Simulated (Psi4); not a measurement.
# PBE/def2-SVP (core potential) run of CH2I2 (diiodomethane)

Aim: the vertical ionisation energy of CH2I2 (diiodomethane) at PBE/def2-SVP (core potential), from 2 runs. 

The results are computed with Psi4 1.11.

10 further runs of the same task are left out: 9 that didn't finish, 1 set aside as unsound or not needed.

## (1) The system as given

CH2I2: 5 atoms, total charge 0, spin state singlet. As SMILES, `ICI`. The coordinates come from a PBE0-D4/def2-TZVP relaxation.

Bond lengths: I1–C2 2.122 Å, C2–I3 2.122 Å, C2–H4 1.084 Å, C2–H5 1.084 Å. Angles: I1–C2–I3 115.2°, I1–C2–H4 107.5°, I1–C2–H5 107.5°, I3–C2–H4 107.5°, I3–C2–H5 107.5°, H4–C2–H5 111.7°.

## (2) Energy and forces at PBE/def2-SVP (core potential)

Input file run.py:

```python
import psi4

psi4.set_memory('1600 MB')
psi4.set_num_threads(1)
psi4.set_output_file('ch2i2.out', False)

mol = psi4.geometry("""
I     -1.22718815    -1.88708051     3.06967112
C     -0.25171152     0.17139816    -0.23092453
I      3.63564409     0.08503768    -1.21339314
H     -0.76250449     2.12858751     0.09013994
H     -1.30013157    -0.63702668    -1.79353906
units au
symmetry c1
""")

psi4.set_options({
    'basis': 'def2-SVP',
    'puream': True,
    'e_convergence': 1e-09,
    'd_convergence': 1e-08,
    'scf_type': 'pk',
    'dft_radial_points': 99,
    'dft_spherical_points': 590,
})

e = psi4.gradient("PBE")
print('gradient / Eh bohr^-1')
print(e.np.round(6))
```

Command:

```bash
$ python run.py
```

ch2i2.out:

```text
[...]
    !!!  WARNING: ECP capability is in beta. Please check occupations closely.  !!!
[...]
  Running in c1 symmetry.
[...]
  Nuclear repulsion =  193.142789903653664
[...]
  Multiplicity = 1
[...]
  Nalpha       = 29
  Nbeta        = 29
[...]
    Number of basis functions: 76
[...]
   @RKS iter   1:  -634.29258340410695   -5.05035e+00   9.25959e-03 ADIIS/DIIS
[...]
   @RKS iter  11:  -634.58696996554772   -4.08136e-11   4.16777e-09 DIIS
[...]
    Orbital Energies [Eh]
    ---------------------
    Doubly Occupied:
       1A     -9.985227     2A     -6.614906     3A     -6.614900
       4A     -4.686928     5A     -4.686922     6A     -4.670032
       7A     -4.670025     8A     -4.669482     9A     -4.669475
      10A     -1.823646    11A     -1.823521    12A     -1.818745
      13A     -1.818666    14A     -1.818269    15A     -1.818227
      16A     -1.804454    17A     -1.804453    18A     -1.804443
      19A     -1.804441    20A     -0.722359    21A     -0.642255
      22A     -0.570834    23A     -0.425447    24A     -0.370660
      25A     -0.351022    26A     -0.244604    27A     -0.237111
      28A     -0.231528    29A     -0.225121
[...]
  @RKS Final Energy:  -634.58696996554772
   => Energetics <=
    Nuclear Repulsion Energy =            193.1427899036536644
    One-Electron Energy =               -1473.3096189743855575
    Two-Electron Energy =                 696.1065819842760902
    DFT Exchange-Correlation Energy =     -50.5267228790918921
    Empirical Dispersion Energy =           0.0000000000000000
    VV10 Nonlocal Energy =                  0.0000000000000000
    Total Energy =                       -634.5869699655477234
[...]
 Multipole Moments:
 ------------------------------------------------------------------------------------
     Multipole            Electronic (a.u.)      Nuclear  (a.u.)        Total (a.u.)
 ------------------------------------------------------------------------------------
 L = 1.  Multiply by 2.5417464519 to convert [e a0] to [Debye]
 Dipole X            :          8.1619268           -8.4473212           -0.2853944
 Dipole Y            :         -6.0122122            6.2223645            0.2101523
 Dipole Z            :          6.4979774           -6.7250670           -0.2270895
 Magnitude           :                                                    0.4209318
[...]
  -Total Gradient:
     Atom            X                  Y                   Z
    ------   -----------------  -----------------  -----------------
       1        0.004673964421     0.006107009895    -0.010300295231
       2       -0.003057750803     0.002230220068    -0.002416747800
       3       -0.012030000052    -0.000673570714     0.004424590763
       4        0.003605835271    -0.012068213445    -0.001466351188
       5        0.006808166807     0.004404390813     0.009758981623
[...]
```

The script printed:

```text
gradient / Eh bohr^-1
[[ 0.004674  0.006107 -0.0103  ]
 [-0.003058  0.00223  -0.002417]
 [-0.01203  -0.000674  0.004425]
 [ 0.003606 -0.012068 -0.001466]
 [ 0.006808  0.004404  0.009759]]
```

It took 15 s on 1 thread of Intel Xeon Platinum 8488C (Sapphire Rapids), shared host; peak memory 0.78 GiB.

## (3) The doublet cation

Input file job.in:

```
memory 1600 mb

molecule system {
  1 2
  I
  C 1 R2
  I 2 R3 1 A3
  H 2 R4 1 A4 3 D4
  H 2 R5 4 A5 3 D5

  R2 = 2.12218
  R3 = 2.122274
  A3 = 115.23525
  R4 = 1.083791
  A4 = 107.50754
  D4 = -119.81979
  R5 = 1.08378
  A5 = 111.66321
  D5 = -117.6841
  units angstrom
  symmetry c1
  no_reorient
  no_com
}

set {
  basis                def2-SVP
  reference            uks
  puream               true
  e_convergence        1e-09
  d_convergence        1e-08
  scf_type             pk
  dft_radial_points    99
  dft_spherical_points 590
  maxiter              200
}

result, w = gradient("pbe", return_wfn=True)
print_variables()
```

Command:

```bash
$ psi4 -n 1 job.in job.out
```

job.out:

```text
[...]
    !!!  WARNING: ECP capability is in beta. Please check occupations closely.  !!!
[...]
  Running in c1 symmetry.
[...]
  Nuclear repulsion =  193.142774273862130
[...]
  Multiplicity = 2
[...]
  Nalpha       = 29
  Nbeta        = 28
[...]
    Number of basis functions: 76
[...]
   @UKS iter   1:  -634.05134896705806   -4.83403e+00   8.03786e-03 ADIIS/DIIS
[...]
   @UKS iter  19:  -634.25501758277198   -7.95808e-13   8.11631e-09 DIIS
[...]
   @S^2 Observed:                7.516629398E-01
[...]
    Orbital Energies [Eh]
    ---------------------
    Alpha Occupied:
       1A    -10.186058     2A     -6.855800     3A     -6.855798
       4A     -4.926197     5A     -4.926196     6A     -4.917272
       7A     -4.917270     8A     -4.905648     9A     -4.905646
      10A     -2.064888    11A     -2.064721    12A     -2.063775
      13A     -2.063744    14A     -2.054147    15A     -2.054103
      16A     -2.046917    17A     -2.046912    18A     -2.045294
      19A     -2.045278    20A     -0.943050    21A     -0.876542
      22A     -0.785010    23A     -0.621239    24A     -0.586946
      25A     -0.566614    26A     -0.476103    27A     -0.465529
      28A     -0.452979    29A     -0.445086
    Alpha Virtual:
[...]
  @UKS Final Energy:  -634.25501758277198
   => Energetics <=
    Nuclear Repulsion Energy =            193.1427742738621305
    One-Electron Energy =               -1459.9423906631250247
    Two-Electron Energy =                 682.7789215461506274
    DFT Exchange-Correlation Energy =     -50.2343227396597243
    Empirical Dispersion Energy =           0.0000000000000000
    VV10 Nonlocal Energy =                  0.0000000000000000
    Total Energy =                       -634.2550175827719841
[...]
 Multipole Moments:
 ------------------------------------------------------------------------------------
     Multipole            Electronic (a.u.)      Nuclear  (a.u.)        Total (a.u.)
 ------------------------------------------------------------------------------------
 L = 1.  Multiply by 2.5417464519 to convert [e a0] to [Debye]
 Dipole X            :          0.0000470           -0.0000583           -0.0000113
 Dipole Y            :        -10.0232483           10.5242009            0.5009526
 Dipole Z            :         -6.3563536            6.6740386            0.3176850
 Magnitude           :                                                    0.5931924
[...]
  -Total Gradient:
     Atom            X                  Y                   Z
    ------   -----------------  -----------------  -----------------
       1        0.000000187691     0.010139446315     0.007453383882
       2        0.000008670853    -0.007904082417    -0.005032737414
       3       -0.000001692656     0.011048243635     0.006002234243
       4        0.011639406983    -0.006641133044    -0.004209135781
       5       -0.011646572786    -0.006642642051    -0.004213857783
[...]
```

Wall time 24 s (1 thread of Intel Xeon Platinum 8488C (Sapphire Rapids), shared host); peak memory 0.79 GiB.

## (4) What came out

Level: PBE/def2-SVP (core potential).

```
                                          quantity          value
                       singlet CH2I2: total energy  -634.58697 Eh
                      singlet CH2I2: dipole moment         1.07 D
                        singlet CH2I2: HOMO energy       -6.13 eV
                        singlet CH2I2: LUMO energy       -2.54 eV
                      singlet CH2I2: HOMO–LUMO gap        3.58 eV
           singlet CH2I2: largest force on an atom     0.661 eV/Å
                      doublet cation: total energy  -634.25502 Eh
doublet cation: HOMO energy (highest over α and β)      -11.95 eV
 doublet cation: LUMO energy (lowest over α and β)      -11.94 eV
                              doublet cation: ⟨S²⟩          0.752
          doublet cation: largest force on an atom     0.723 eV/Å
vertical ionisation energy (to the doublet cation)       9.033 eV
```

What this shows: The vertical ionisation energy comes to 9.03 eV (208 kcal/mol). The largest force (singlet CH2I2) is 0.66 eV/Å: the shape isn't a stationary point for this species at this level. −ε(HOMO) before ionisation, 6.13 eV, is 2.91 eV below this ionisation energy.
